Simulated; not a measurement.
# InHO2: a trial structure relaxed, part 2 of 4

Aim: relax InHO2 from this start, NaLi2N type (P6/mmm, No. 191), and see where it ends.

DFT PBEsol, scalar-relativistic, plane waves, PAW.

## (3) Coarse relaxation (candidate A)


Edit input.yaml of step 2 so:

```diff
@@ -23 +23,6 @@
   eigenvalues: true
+relax:
+  adjacent_minimum: "off"
+  f_tol: 0.04
+  max_steps: 70
+  cell: { stress_tol: 0.4 }
```

The run is started by

```
$ dft run input.yaml --threads 1 --pin off --max-ram 2560MiB --backend cpu --events-out ev --progress --plain --runs-dir out
```

Log:

```text
Warning: RAYON_NUM_THREADS=1 ignored (pool sized by the plan → 1); use --threads N
Engine: dft, aarch64-unknown-linux-gnu
Pseudopotentials: kind: paw
Pseudopotential: In, paw, valence charge 13, recommended cutoff 420 eV (normal), In.paw
Pseudopotential: H, paw, valence charge 1, recommended cutoff 420 eV (normal), H.paw
Pseudopotential: O, paw, valence charge 6, recommended cutoff 420 eV (normal), O.paw
Functional definition: PBEsol
  exchange = pbesol_x
  correlation = pbesol_c
Crystal: 4 atoms, lattice volume = 39.132 Å³
Basis set: ecut = 420 eV, 745 PW (Γ), exchange–correlation on 48×48×60 points (8 copies of the dense FFT grid, shifted against one another)
Bands: 17, of which v1, the nominal top of the filled ones, is band 13 counted from 1 (12 counted from 0)
Symmetry: 24 space group operations
Space group: P6/mmm (ITA 191), of the structure as read, at distance tolerance 3.4e-5 Å
k-points: 21 of 144
Non-local potential: In, projectors of the file, l = 0: 2, l = 1: 2, l = 2: 2, l = 3: 2
Non-local potential: H, projectors of the file, l = 0: 2, l = 1: 1
Non-local potential: O, projectors of the file, l = 0: 2, l = 1: 2, l = 2: 1
PAW form: soft (Blöchl's): semilocal exchange-correlation on the pseudo side does not see the compensation charge
PAW frozen core: In, regenerated for the run's functional, and the local potential with it (the file was generated under x = pbe(κ = 0.804, μ = 0.2195149727645171), c = pbe(β = 0.06672455060314922))
PAW frozen core: O, regenerated for the run's functional, and the local potential with it (the file was generated under x = pbe(κ = 0.804, μ = 0.2195149727645171), c = pbe(β = 0.06672455060314922))
PAW one-centre angular grid: In, 590 points (default); XC on 64 Gauss nodes
PAW one-centre angular grid: H, 110 points (default); XC on 64 Gauss nodes
PAW one-centre angular grid: O, 110 points (default); XC on 64 Gauss nodes
Initial density: superposition of atomic densities (neutral atoms: chi_scale 0, normalization atom), corrected by the library's trained network
Initial wavefunctions: pseudopotential atomic-orbital guess
Functional: x = pbesol(κ = 0.804, μ = 0.12345679012345678), c = pbesol(β = 0.046)
SCF iter   1: F=—  HF=-6654.384373 eV  |F-HF|=—  |Δ(HF+E_count)|=         —  Δρ=3.02e-2  dr2=4.51e-1  ethr=1.77e-3  ⟨swp⟩=5.5  Hψ=1649  notcnv=0
preconditioner: auto → none  [insulator: Δε(μ)=0.252 eV  Ē_g=13.340 eV  σ=0.100 eV  W_gap=0.58  n_scr=8 (ndim 8)  ℏωp=30.3 eV  f_vac=0.000  D(μ)=0.98/eV (n_scr^D=2)  ε∞_Penn≈6.1]
SCF iter   2: F=—  HF=-6654.262442 eV  |F-HF|=—  |Δ(HF+E_count)|=   1.22e-1  Δρ=5.73e-3  dr2=5.51e-3  ethr=1.73e-3  ⟨swp⟩=2.0  Hψ=602  notcnv=0
SCF iter   3: F=—  HF=-6654.261555 eV  |F-HF|=—  |Δ(HF+E_count)|=   8.87e-4  Δρ=1.85e-3  dr2=5.85e-4  ethr=2.12e-5  ⟨swp⟩=2.0  Hψ=503  notcnv=0
SCF iter   4: F=—  HF=-6654.261532 eV  |F-HF|=—  |Δ(HF+E_count)|=   2.30e-5  Δρ=6.97e-4  dr2=7.94e-5  ethr=2.25e-6  ⟨swp⟩=1.6  Hψ=442  notcnv=0
SCF iter   5: F=—  HF=-6654.261462 eV  |F-HF|=—  |Δ(HF+E_count)|=   7.01e-5  Δρ=5.46e-5  dr2=8.18e-7  ethr=3.05e-7  ⟨swp⟩=2.3  Hψ=575  notcnv=0
SCF iter   6: F=-6654.261462 eV  HF=-6654.261462 eV  |F-HF|=5.44e-8  |Δ(HF+E_count)|=   4.07e-8  Δρ=1.11e-5  dr2=6.67e-8  ethr=3.85e-10  ⟨swp⟩=6.3  Hψ=1629  notcnv=0
SCF 1 converged in 6 iterations: F = -6654.261462 eV  dr2 = 6.67e-8
relax step   1: F+E_penalty+E_count = -6654.26146164 eV  Δ(F+E_penalty+E_count) = +0.000e0 eV  max|allowed force component| = 1.758e-16 eV/Å  Δτ_max = 0.0000 Å  P = +14.147 GPa  Ω = 39.132 Å³  (6 SCF iters, dr2 threshold 1.00e-7 eV, accepted)
Crystal: 4 atoms, lattice volume = 42.789 Å³
Basis set: ecut = 420 eV, 855 PW (Γ), exchange–correlation on 48×48×60 points (8 copies of the dense FFT grid, shifted against one another)
Initial density: handed on by an earlier stage of this run
Initial wavefunctions: those handed on with the density
iter 1 solved again at ethr=2.10e-4 eV; its pass at ethr=3.10e-3 eV (dr2=5.46e-2 eV) is discarded
SCF iter   1: F=—  HF=-6654.458699 eV  |F-HF|=—  |Δ(HF+E_count)|=         —  Δρ=8.73e-3  dr2=5.44e-2  ethr=2.10e-4  ⟨swp⟩=1.0  Hψ=2187  notcnv=0
preconditioner: auto → none  [insulator: Δε(μ)=0.193 eV  Ē_g=12.823 eV  σ=0.100 eV  W_gap=0.51  n_scr=8 (ndim 8)  ℏωp=28.9 eV  f_vac=0.000  D(μ)=1.75/eV (n_scr^D=20)  ε∞_Penn≈6.1]
SCF iter   2: F=—  HF=-6654.448272 eV  |F-HF|=—  |Δ(HF+E_count)|=   1.04e-2  Δρ=3.84e-3  dr2=6.58e-3  ethr=2.09e-4  ⟨swp⟩=1.0  Hψ=357  notcnv=0
SCF iter   3: F=—  HF=-6654.446772 eV  |F-HF|=—  |Δ(HF+E_count)|=   1.50e-3  Δρ=8.96e-4  dr2=2.94e-4  ethr=2.53e-5  ⟨swp⟩=1.0  Hψ=365  notcnv=0
SCF iter   4: F=—  HF=-6654.446651 eV  |F-HF|=—  |Δ(HF+E_count)|=   1.20e-4  Δρ=1.87e-4  dr2=6.31e-6  ethr=1.13e-6  ⟨swp⟩=2.2  Hψ=578  notcnv=0
SCF iter   5: F=—  HF=-6654.446653 eV  |F-HF|=—  |Δ(HF+E_count)|=   1.14e-6  Δρ=5.02e-5  dr2=4.03e-7  ethr=2.43e-8  ⟨swp⟩=2.0  Hψ=527  notcnv=0
SCF iter   6: F=-6654.446653 eV  HF=-6654.446653 eV  |F-HF|=1.55e-9  |Δ(HF+E_count)|=   3.69e-7  Δρ=4.83e-6  dr2=4.70e-9  ethr=1.54e-9  ⟨swp⟩=5.0  Hψ=1425  notcnv=0
SCF 2 converged in 6 iterations: F = -6654.446653 eV  dr2 = 4.70e-9
relax step   2: F+E_penalty+E_count = -6654.44665287 eV  Δ(F+E_penalty+E_count) = -1.852e-1 eV  max|allowed force component| = 2.498e-16 eV/Å  Δτ_max = 0.0000 Å  P = +2.849 GPa  Ω = 42.789 Å³  energy of the carried Pulay correction = -1.766e-2 eV  (6 SCF iters, dr2 threshold 4.00e-7 eV, accepted)
Crystal: 4 atoms, lattice volume = 43.942 Å³
Basis set: ecut = 420 eV, 879 PW (Γ), exchange–correlation on 48×48×60 points (8 copies of the dense FFT grid, shifted against one another)
iter 1 solved again at ethr=3.25e-5 eV; its pass at ethr=3.10e-3 eV (dr2=8.46e-3 eV) is discarded
SCF iter   1: F=—  HF=-6654.458049 eV  |F-HF|=—  |Δ(HF+E_count)|=         —  Δρ=3.64e-3  dr2=8.49e-3  ethr=3.25e-5  ⟨swp⟩=1.0  Hψ=2195  notcnv=0
preconditioner: auto → none  [insulator: Δε(μ)=0.201 eV  Ē_g=12.740 eV  σ=0.100 eV  W_gap=0.73  n_scr=8 (ndim 8)  ℏωp=28.6 eV  f_vac=0.000  D(μ)=1.22/eV (n_scr^D=8)  ε∞_Penn≈6.0]
SCF iter   2: F=—  HF=-6654.456330 eV  |F-HF|=—  |Δ(HF+E_count)|=   1.72e-3  Δρ=1.32e-3  dr2=8.27e-4  ethr=3.25e-5  ⟨swp⟩=1.0  Hψ=357  notcnv=0
SCF iter   3: F=—  HF=-6654.456149 eV  |F-HF|=—  |Δ(HF+E_count)|=   1.81e-4  Δρ=3.00e-4  dr2=2.81e-5  ethr=3.18e-6  ⟨swp⟩=1.0  Hψ=358  notcnv=0
SCF iter   4: F=—  HF=-6654.456062 eV  |F-HF|=—  |Δ(HF+E_count)|=   8.74e-5  Δρ=8.86e-5  dr2=1.47e-6  ethr=1.08e-7  ⟨swp⟩=2.0  Hψ=565  notcnv=0
iter 5 did not close the SCF: its close was put off for the readings that it lacked (scf_convergence_deferred on its scf_iter line)
SCF iter   5: F=-6654.456062 eV  HF=-6654.456062 eV  |F-HF|=3.51e-8  |Δ(HF+E_count)|=   6.75e-8  Δρ=2.24e-5  dr2=7.64e-8  ethr=5.64e-9  ⟨swp⟩=2.0  Hψ=520  notcnv=0
SCF iter   6: F=-6654.456062 eV  HF=-6654.456062 eV  |F-HF|=1.96e-9  |Δ(HF+E_count)|=   4.41e-8  Δρ=2.78e-6  dr2=2.43e-9  ethr=2.94e-10  ⟨swp⟩=2.2  Hψ=1163  notcnv=0
SCF 3 converged in 6 iterations: F = -6654.456062 eV  dr2 = 2.43e-9
relax step   3: F+E_penalty+E_count = -6654.45606194 eV  Δ(F+E_penalty+E_count) = -9.409e-3 eV  max|allowed force component| = 1.480e-16 eV/Å  Δτ_max = 0.0000 Å  P = -0.026 GPa  Ω = 43.942 Å³  energy of the carried Pulay correction = -2.349e-2 eV  (6 SCF iters, dr2 threshold 4.00e-7 eV, accepted)
Crystal: 4 atoms, lattice volume = 44.003 Å³
iter 1 solved again at ethr=4.49e-7 eV; its pass at ethr=3.10e-3 eV (dr2=1.17e-4 eV) is discarded
SCF iter   1: F=—  HF=-6654.456107 eV  |F-HF|=—  |Δ(HF+E_count)|=         —  Δρ=5.65e-4  dr2=1.18e-4  ethr=4.49e-7  ⟨swp⟩=2.8  Hψ=2021  notcnv=0
preconditioner: auto → none  [insulator: Δε(μ)=0.265 eV  Ē_g=12.754 eV  σ=0.100 eV  W_gap=0.74  n_scr=8 (ndim 8)  ℏωp=28.5 eV  f_vac=0.000  D(μ)=1.20/eV (n_scr^D=8)  ε∞_Penn≈6.0]
SCF iter   2: F=—  HF=-6654.456007 eV  |F-HF|=—  |Δ(HF+E_count)|=   1.00e-4  Δρ=2.05e-4  dr2=1.19e-5  ethr=4.49e-7  ⟨swp⟩=1.9  Hψ=441  notcnv=0
iter 3 did not close the SCF: its close was put off for the readings that it lacked (scf_convergence_deferred on its scf_iter line)
SCF iter   3: F=-6654.456005 eV  HF=-6654.456005 eV  |F-HF|=2.40e-8  |Δ(HF+E_count)|=   2.01e-6  Δρ=3.95e-5  dr2=2.42e-7  ethr=4.59e-8  ⟨swp⟩=1.8  Hψ=431  notcnv=0
iter 4 did not close the SCF: its close was put off for the readings that it lacked (scf_convergence_deferred on its scf_iter line)
SCF iter   4: F=-6654.456005 eV  HF=-6654.456005 eV  |F-HF|=1.99e-8  |Δ(HF+E_count)|=   3.85e-8  Δρ=1.04e-5  dr2=2.74e-8  ethr=9.31e-10  ⟨swp⟩=2.0  Hψ=565  notcnv=0
iter 5 did not close the SCF: its close was put off for the readings that it lacked (scf_convergence_deferred on its scf_iter line)
SCF iter   5: F=-6654.456005 eV  HF=-6654.456005 eV  |F-HF|=1.73e-11  |Δ(HF+E_count)|=   7.75e-9  Δρ=1.91e-6  dr2=8.24e-10  ethr=1.05e-10  ⟨swp⟩=2.0  Hψ=551  notcnv=0
SCF iter   6: F=-6654.456005 eV  HF=-6654.456005 eV  |F-HF|=7.46e-11  |Δ(HF+E_count)|=  1.60e-10  Δρ=5.21e-7  dr2=8.90e-11  ethr=3.17e-12  ⟨swp⟩=1.0  Hψ=1014  notcnv=0
SCF 4 converged in 6 iterations: F = -6654.456005 eV  dr2 = 8.90e-11
relax step   4: F+E_penalty+E_count = -6654.45600509 eV  Δ(F+E_penalty+E_count) = +5.685e-5 eV  max|allowed force component| = 2.128e-16 eV/Å  Δτ_max = 0.0000 Å  P = -0.168 GPa  Ω = 44.003 Å³  energy of the carried Pulay correction = -2.402e-2 eV  (6 SCF iters, dr2 threshold 4.00e-7 eV, accepted)
Initial wavefunctions: pseudopotential atomic-orbital guess (no wavefunctions were taken with the density)
iter 1 solved again at ethr=9.67e-7 eV; its pass at ethr=3.10e-3 eV (dr2=2.51e-4 eV) is discarded
SCF iter   1: F=—  HF=-6654.503394 eV  |F-HF|=—  |Δ(HF+E_count)|=         —  Δρ=1.74e-3  dr2=2.39e-4  ethr=9.67e-7  ⟨swp⟩=2.0  Hψ=2406  notcnv=0
preconditioner: auto → none  [insulator: Δε(μ)=0.267 eV  Ē_g=12.754 eV  σ=0.100 eV  W_gap=0.74  n_scr=8 (ndim 8)  ℏωp=28.5 eV  f_vac=0.000  D(μ)=1.20/eV (n_scr^D=8)  ε∞_Penn≈6.0]
SCF iter   2: F=—  HF=-6654.503529 eV  |F-HF|=—  |Δ(HF+E_count)|=   1.35e-4  Δρ=7.56e-4  dr2=3.06e-5  ethr=9.21e-7  ⟨swp⟩=2.1  Hψ=475  notcnv=0
SCF iter   3: F=—  HF=-6654.503521 eV  |F-HF|=—  |Δ(HF+E_count)|=   7.55e-6  Δρ=1.24e-4  dr2=9.32e-7  ethr=1.18e-7  ⟨swp⟩=2.0  Hψ=631  notcnv=0
SCF iter   4: F=—  HF=-6654.503525 eV  |F-HF|=—  |Δ(HF+E_count)|=   3.23e-6  Δρ=1.06e-5  dr2=2.86e-8  ethr=3.59e-9  ⟨swp⟩=2.0  Hψ=627  notcnv=0
SCF iter   5: F=—  HF=-6654.503525 eV  |F-HF|=—  |Δ(HF+E_count)|=   2.54e-9  Δρ=3.14e-6  dr2=3.09e-9  ethr=1.10e-10  ⟨swp⟩=2.0  Hψ=568  notcnv=0
SCF iter   6: F=-6654.503525 eV  HF=-6654.503525 eV  |F-HF|=9.46e-11  |Δ(HF+E_count)|=  2.26e-10  Δρ=8.14e-7  dr2=2.53e-10  ethr=9.85e-12  ⟨swp⟩=4.0  Hψ=1127  notcnv=0
SCF 5 converged in 6 iterations: F = -6654.503525 eV  dr2 = 2.53e-10
relax step   5: F+E_penalty+E_count = -6654.50352459 eV  Δ(F+E_penalty+E_count) = -4.752e-2 eV  max|allowed force component| = 2.035e-16 eV/Å  Δτ_max = 0.0000 Å  P = +1.184 GPa  Ω = 44.003 Å³  stress off target by 2.43e0 GPa  SCF on the basis re-selected at this cell (its energy is not comparable with the rows above)  (6 SCF iters)
basis re-selected at this cell: Δ(F+E_penalty+E_count) = -4.752e-2 eV, ΔP = +1.352 GPa vs the last step (what re-selecting the basis moved, of the pressure what is left beyond the Pulay correction that the steps carried, after the strain that the cell walked since its last selection, with what the two solves' SCF thresholds leave and, on support functions, any second-order correction that the steps lacked; it is no measure of the basis error at this ecutwfc). This SCF's stress stands 2.43e0 GPa from its target on what of the cell is left free (relax.cell.stress_tol is 4.00e-1 GPa) and its largest allowed force component is 2.04e-16 eV/Å (relax.f_tol is 4.00e-2 eV/Å): not within both, so this SCF does not close the relaxation
Crystal: 4 atoms, lattice volume = 44.506 Å³
Basis set: ecut = 420 eV, 891 PW (Γ), exchange–correlation on 48×48×60 points (8 copies of the dense FFT grid, shifted against one another)
iter 1 solved again at ethr=9.90e-6 eV; its pass at ethr=3.10e-3 eV (dr2=2.57e-3 eV) is discarded
SCF iter   1: F=—  HF=-6654.506857 eV  |F-HF|=—  |Δ(HF+E_count)|=         —  Δρ=2.51e-3  dr2=2.95e-3  ethr=9.90e-6  ⟨swp⟩=1.1  Hψ=2079  notcnv=0
preconditioner: auto → none  [insulator: Δε(μ)=0.326 eV  Ē_g=12.726 eV  σ=0.100 eV  W_gap=0.70  n_scr=8 (ndim 8)  ℏωp=28.4 eV  f_vac=0.000  D(μ)=1.18/eV (n_scr^D=8)  ε∞_Penn≈6.0]
SCF iter   2: F=—  HF=-6654.506312 eV  |F-HF|=—  |Δ(HF+E_count)|=   5.46e-4  Δρ=8.39e-4  dr2=2.57e-4  ethr=9.90e-6  ⟨swp⟩=1.6  Hψ=416  notcnv=0
SCF iter   3: F=—  HF=-6654.506205 eV  |F-HF|=—  |Δ(HF+E_count)|=   1.06e-4  Δρ=1.79e-4  dr2=6.28e-6  ethr=9.88e-7  ⟨swp⟩=1.1  Hψ=372  notcnv=0
SCF iter   4: F=—  HF=-6654.506206 eV  |F-HF|=—  |Δ(HF+E_count)|=   3.93e-7  Δρ=5.52e-5  dr2=4.71e-7  ethr=2.42e-8  ⟨swp⟩=2.0  Hψ=564  notcnv=0
iter 5 did not close the SCF: its close was put off for the readings that it lacked (scf_convergence_deferred on its scf_iter line)
SCF iter   5: F=-6654.506206 eV  HF=-6654.506206 eV  |F-HF|=6.31e-9  |Δ(HF+E_count)|=   7.41e-8  Δρ=1.00e-5  dr2=1.64e-8  ethr=1.81e-9  ⟨swp⟩=2.0  Hψ=516  notcnv=0
SCF iter   6: F=-6654.506206 eV  HF=-6654.506206 eV  |F-HF|=4.17e-10  |Δ(HF+E_count)|=   9.00e-9  Δρ=1.75e-6  dr2=8.61e-10  ethr=6.33e-11  ⟨swp⟩=2.0  Hψ=957  notcnv=0
SCF 6 converged in 6 iterations: F = -6654.506206 eV  dr2 = 8.61e-10
relax step   6: F+E_penalty+E_count = -6654.50620583 eV  Δ(F+E_penalty+E_count) = -2.681e-3 eV  max|allowed force component| = 7.401e-17 eV/Å  Δτ_max = 0.0000 Å  P = +0.285 GPa  Ω = 44.506 Å³  energy of the carried Pulay correction = -2.908e-3 eV  (6 SCF iters, dr2 threshold 4.00e-7 eV, accepted)
Crystal: 4 atoms, lattice volume = 44.661 Å³
iter 1 solved again at ethr=1.02e-6 eV; its pass at ethr=3.10e-3 eV (dr2=2.66e-4 eV) is discarded
SCF iter   1: F=—  HF=-6654.505709 eV  |F-HF|=—  |Δ(HF+E_count)|=         —  Δρ=7.44e-4  dr2=2.71e-4  ethr=1.02e-6  ⟨swp⟩=2.1  Hψ=2000  notcnv=0
preconditioner: auto → none  [insulator: Δε(μ)=0.338 eV  Ē_g=12.724 eV  σ=0.100 eV  W_gap=0.69  n_scr=8 (ndim 8)  ℏωp=28.3 eV  f_vac=0.000  D(μ)=1.17/eV (n_scr^D=8)  ε∞_Penn≈6.0]
SCF iter   2: F=—  HF=-6654.505610 eV  |F-HF|=—  |Δ(HF+E_count)|=   9.95e-5  Δρ=2.42e-4  dr2=2.21e-5  ethr=1.02e-6  ⟨swp⟩=1.4  Hψ=383  notcnv=0
SCF iter   3: F=—  HF=-6654.505606 eV  |F-HF|=—  |Δ(HF+E_count)|=   4.25e-6  Δρ=6.16e-5  dr2=1.03e-6  ethr=8.50e-8  ⟨swp⟩=1.0  Hψ=357  notcnv=0
iter 4 did not close the SCF: its close was put off for the readings that it lacked (scf_convergence_deferred on its scf_iter line)
SCF iter   4: F=-6654.505606 eV  HF=-6654.505606 eV  |F-HF|=8.03e-9  |Δ(HF+E_count)|=   7.10e-8  Δρ=1.76e-5  dr2=5.33e-8  ethr=3.96e-9  ⟨swp⟩=2.1  Hψ=554  notcnv=0
iter 5 did not close the SCF: its close was put off for the readings that it lacked (scf_convergence_deferred on its scf_iter line)
SCF iter   5: F=-6654.505606 eV  HF=-6654.505606 eV  |F-HF|=9.13e-10  |Δ(HF+E_count)|=   4.15e-9  Δρ=3.45e-6  dr2=2.19e-9  ethr=2.05e-10  ⟨swp⟩=2.0  Hψ=531  notcnv=0
SCF iter   6: F=-6654.505606 eV  HF=-6654.505606 eV  |F-HF|=1.65e-10  |Δ(HF+E_count)|=   1.21e-9  Δρ=8.82e-7  dr2=2.43e-10  ethr=8.43e-12  ⟨swp⟩=1.1  Hψ=921  notcnv=0
SCF 7 converged in 6 iterations: F = -6654.505606 eV  dr2 = 2.43e-10
relax step   7: F+E_penalty+E_count = -6654.50560564 eV  Δ(F+E_penalty+E_count) = +6.002e-4 eV  max|allowed force component| = 1.018e-16 eV/Å  Δτ_max = 0.0000 Å  P = +0.021 GPa  Ω = 44.661 Å³  energy of the carried Pulay correction = -3.823e-3 eV  (6 SCF iters, dr2 threshold 4.00e-7 eV, accepted)
Basis set: ecut = 420 eV, 891 PW (Γ), exchange–correlation on 48×48×64 points (8 copies of the dense FFT grid, shifted against one another)
iter 1 solved again at ethr=9.40e-8 eV; its pass at ethr=3.10e-3 eV (dr2=2.44e-5 eV) is discarded
SCF iter   1: F=—  HF=-6654.509991 eV  |F-HF|=—  |Δ(HF+E_count)|=         —  Δρ=2.59e-4  dr2=3.83e-6  ethr=9.40e-8  ⟨swp⟩=3.1  Hψ=2574  notcnv=0
preconditioner: auto → none  [insulator: Δε(μ)=0.337 eV  Ē_g=12.726 eV  σ=0.100 eV  W_gap=0.70  n_scr=8 (ndim 8)  ℏωp=28.3 eV  f_vac=0.000  D(μ)=1.17/eV (n_scr^D=8)  ε∞_Penn≈6.0]
SCF iter   2: F=—  HF=-6654.509937 eV  |F-HF|=—  |Δ(HF+E_count)|=   5.39e-5  Δρ=1.21e-4  dr2=6.19e-7  ethr=1.47e-8  ⟨swp⟩=2.5  Hψ=610  notcnv=0
SCF iter   3: F=—  HF=-6654.509952 eV  |F-HF|=—  |Δ(HF+E_count)|=   1.46e-5  Δρ=1.73e-5  dr2=1.49e-8  ethr=2.38e-9  ⟨swp⟩=2.0  Hψ=629  notcnv=0
iter 4 did not close the SCF: its close was put off for the readings that it lacked (scf_convergence_deferred on its scf_iter line)
SCF iter   4: F=-6654.509952 eV  HF=-6654.509952 eV  |F-HF|=2.78e-10  |Δ(HF+E_count)|=   1.14e-7  Δρ=2.06e-6  dr2=1.03e-9  ethr=5.73e-11  ⟨swp⟩=2.0  Hψ=632  notcnv=0
iter 5 did not close the SCF: its close was put off for the readings that it lacked (scf_convergence_deferred on its scf_iter line)
SCF iter   5: F=-6654.509952 eV  HF=-6654.509952 eV  |F-HF|=3.27e-11  |Δ(HF+E_count)|=  1.84e-10  Δρ=4.92e-7  dr2=3.84e-11  ethr=3.95e-12  ⟨swp⟩=2.0  Hψ=555  notcnv=0
SCF iter   6: F=-6654.509952 eV  HF=-6654.509952 eV  |F-HF|=7.28e-12  |Δ(HF+E_count)|=  4.55e-11  Δρ=7.19e-8  dr2=1.22e-12  ethr=1.00e-12  ⟨swp⟩=2.0  Hψ=1025  notcnv=0
SCF 8 converged in 6 iterations: F = -6654.509952 eV  dr2 = 1.22e-12
relax step   8: F+E_penalty+E_count = -6654.50995175 eV  Δ(F+E_penalty+E_count) = -4.346e-3 eV  max|allowed force component| = 2.220e-16 eV/Å  Δτ_max = 0.0000 Å  P = +0.073 GPa  Ω = 44.661 Å³  stress off target by 2.23e-1 GPa  SCF on the basis re-selected at this cell (its energy is not comparable with the rows above)  (6 SCF iters)
basis re-selected at this cell: Δ(F+E_penalty+E_count) = -4.346e-3 eV, ΔP = +0.052 GPa vs the last step (what re-selecting the basis moved, of the pressure what is left beyond the Pulay correction that the steps carried, after the strain that the cell walked since its last selection, with what the two solves' SCF thresholds leave and, on support functions, any second-order correction that the steps lacked; it is no measure of the basis error at this ecutwfc). The dense FFT grid was sized anew with the basis: this SCF ran on 24×24×32 points, the steps before it on 24×24×30, so part of this shift can come from that change (see relax.cell in the input reference). This SCF's stress stands 2.23e-1 GPa from its target on what of the cell is left free (relax.cell.stress_tol is 4.00e-1 GPa) and its largest allowed force component is 2.22e-16 eV/Å (relax.f_tol is 4.00e-2 eV/Å): within both
SCF converged after 6 iterations
Free energy (F): -6654.509952 eV
Harris-Foulkes:  -6654.509952 eV  (|F-HF|=7.28e-12)
Internal energy: -6654.504112 eV  (E = F + TS)
E sigma→0 (E₀):  -6654.507032 eV
Entropy (-TS):   -0.005840 eV (-1.460 meV/atom)
Fermi energy:    7.799479 eV
--- Per-component energies (eV) ---
  E_band       = -47.770822
  E_kinetic    = 589.740434
  E_local      = -1621.725253  (includes V_loc(G=0)·N_el)
  E_nonlocal   = 465.594821
  E_hartree    = 587.926374
  E_xc         = -365.759628
  E_vxc        = -294.930907  (∫ρ·V_xc dr)
  E_paw        = -4380.339296  (= ΣΔE_a)
  E_vpaw       = -362.306250  (= ΣTr[D̂ρ^β])
  E_aug_tail   = 0.003579  (compensation charges beyond the density's cutoff)
  E_ewald      = -1930.251621
  E_core_change = 0.306478  (= ΣΔE_core)
  E_smearing   = -0.005840  (= −TS)
  E_closure    = 0.000000  (closes the sum)
  Σ components = -6654.509952   (vs F -6654.509952, Δ=0.00e0)
--- Forces (eV/Å), atoms counted from 1 ---
  atom   1  In    -0.00000000     0.00000000     0.00000000
  atom   2  H      0.00000000    -0.00000000     0.00000000
  atom   3  O      0.00000000     0.00000000     0.00000000
  atom   4  O     -0.00000000    -0.00000000    -0.00000000
  max |Σ_I F_I| component: 8.57e-29 eV/Å
--- Stress (GPa, compression-positive) ---
       -0.002290      -0.000000      -0.000000
       -0.000000      -0.002290      -0.000000
       -0.000000      -0.000000       0.222725
  P = ⅓ Tr σ = 0.0727 GPa (0.727 kbar)
--- Band table (eV; the first three rows and the last of 21) ---
  k-point 0: bands = ["-12.5556", "-6.5301", "-6.1727", "-6.1075", "-6.1075", "-5.8966", "-5.8966", "1.7573", "2.4494", "3.0027", "3.0027", "7.3143", "7.3143", "7.4976", "8.4678", "13.3582", "18.2940"]
  k-point 1: bands = ["-12.5318", "-6.5283", "-6.1618", "-6.1060", "-6.1060", "-5.9004", "-5.9004", "0.4546", "2.9981", "2.9981", "4.3255", "7.3641", "7.3641", "7.4631", "7.8663", "13.5334", "18.1554"]
  k-point 2: bands = ["-12.5078", "-6.5266", "-6.1509", "-6.1045", "-6.1045", "-5.9043", "-5.9043", "-0.1287", "2.9941", "2.9941", "6.3309", "6.4769", "7.4148", "7.4148", "7.4318", "13.6289", "18.0150"]
  k-point 20: bands = ["-9.9804", "-9.9804", "-6.0014", "-6.0014", "-5.9560", "-5.9462", "-5.9462", "-0.5604", "4.5094", "4.5094", "5.9980", "5.9980", "6.1492", "8.7497", "9.9491", "10.6882", "10.6882"]
--- Relaxed structure (6 steps of the walk, 6 accepted, 2 SCFs on fresh bases) ---
  F+E_penalty+E_count = -6654.50995175 eV   max|allowed force component| = 2.220e-16 eV/Å   (the final SCF, on the basis selected at the relaxed cell)
  cell:  # Å, volume = 44.6614 Å³
    - [3.3684901141156165, -2.9489453533247753e-11, 0.0]
    - [-1.6842450570322696, 2.917198011235611, 0.0]
    - [0.0, 0.0, 4.544967265031037]
  atoms:
    - { symbol: In, position: [2.1063738859978294e-35, -5.339173742196679e-35, 0.5000000000000001] }
    - { symbol: H, position: [-7.825045123546476e-35, -6.463210319606122e-35, 0.0] }
    - { symbol: O, position: [0.33333333333333337, 0.666666666666667, 0.0] }
    - { symbol: O, position: [0.6666666666666666, 0.33333333333333337, 0.0] }
```

Run time: 7.9 s. Hardware: 1 thread of Arm Neoverse V2, shared host; peak memory 0.3 GiB.

Step by step:

```
step  E - E(step 1) (eV/cell)  largest force component (eV/Å)  pressure (GPa)  volume (Å³)
   1                   0.0000                          0.0000           14.15        39.13
   2                  -0.1852                          0.0000            2.85        42.79
   3                  -0.1946                          0.0000           -0.03        43.94
   4                  -0.1945                          0.0000           -0.17        44.00
   5                  -0.2421                          0.0000            1.18        44.00
   6                  -0.2447                          0.0000            0.29        44.51
   7                  -0.2441                          0.0000            0.02        44.66
   8                  -0.2485                          0.0000            0.07        44.66
```

Step 1 is the start. Steps 5, 8 each repeat the geometry before them on a plane-wave basis chosen anew, so the energy can jump there without any move.

|  | before | after | change |
| --- | --- | --- | --- |
| a (Å) | 3.297 | 3.368 | +2.2 % |
| b (Å) | 3.297 | 3.368 | +2.2 % |
| c (Å) | 4.156 | 4.545 | +9.4 % |
| volume (Å³/atom) | 9.78 | 11.17 | +14.1 % |
| shortest distance (Å) | 1.904 | 1.945 | +2.2 % |
| space group (0.01 Å) | P6/mmm | P6/mmm | same |

The run keeps the 24 symmetry operations of the start, so it could not have lowered the symmetry.

[end of part 2 of 4]
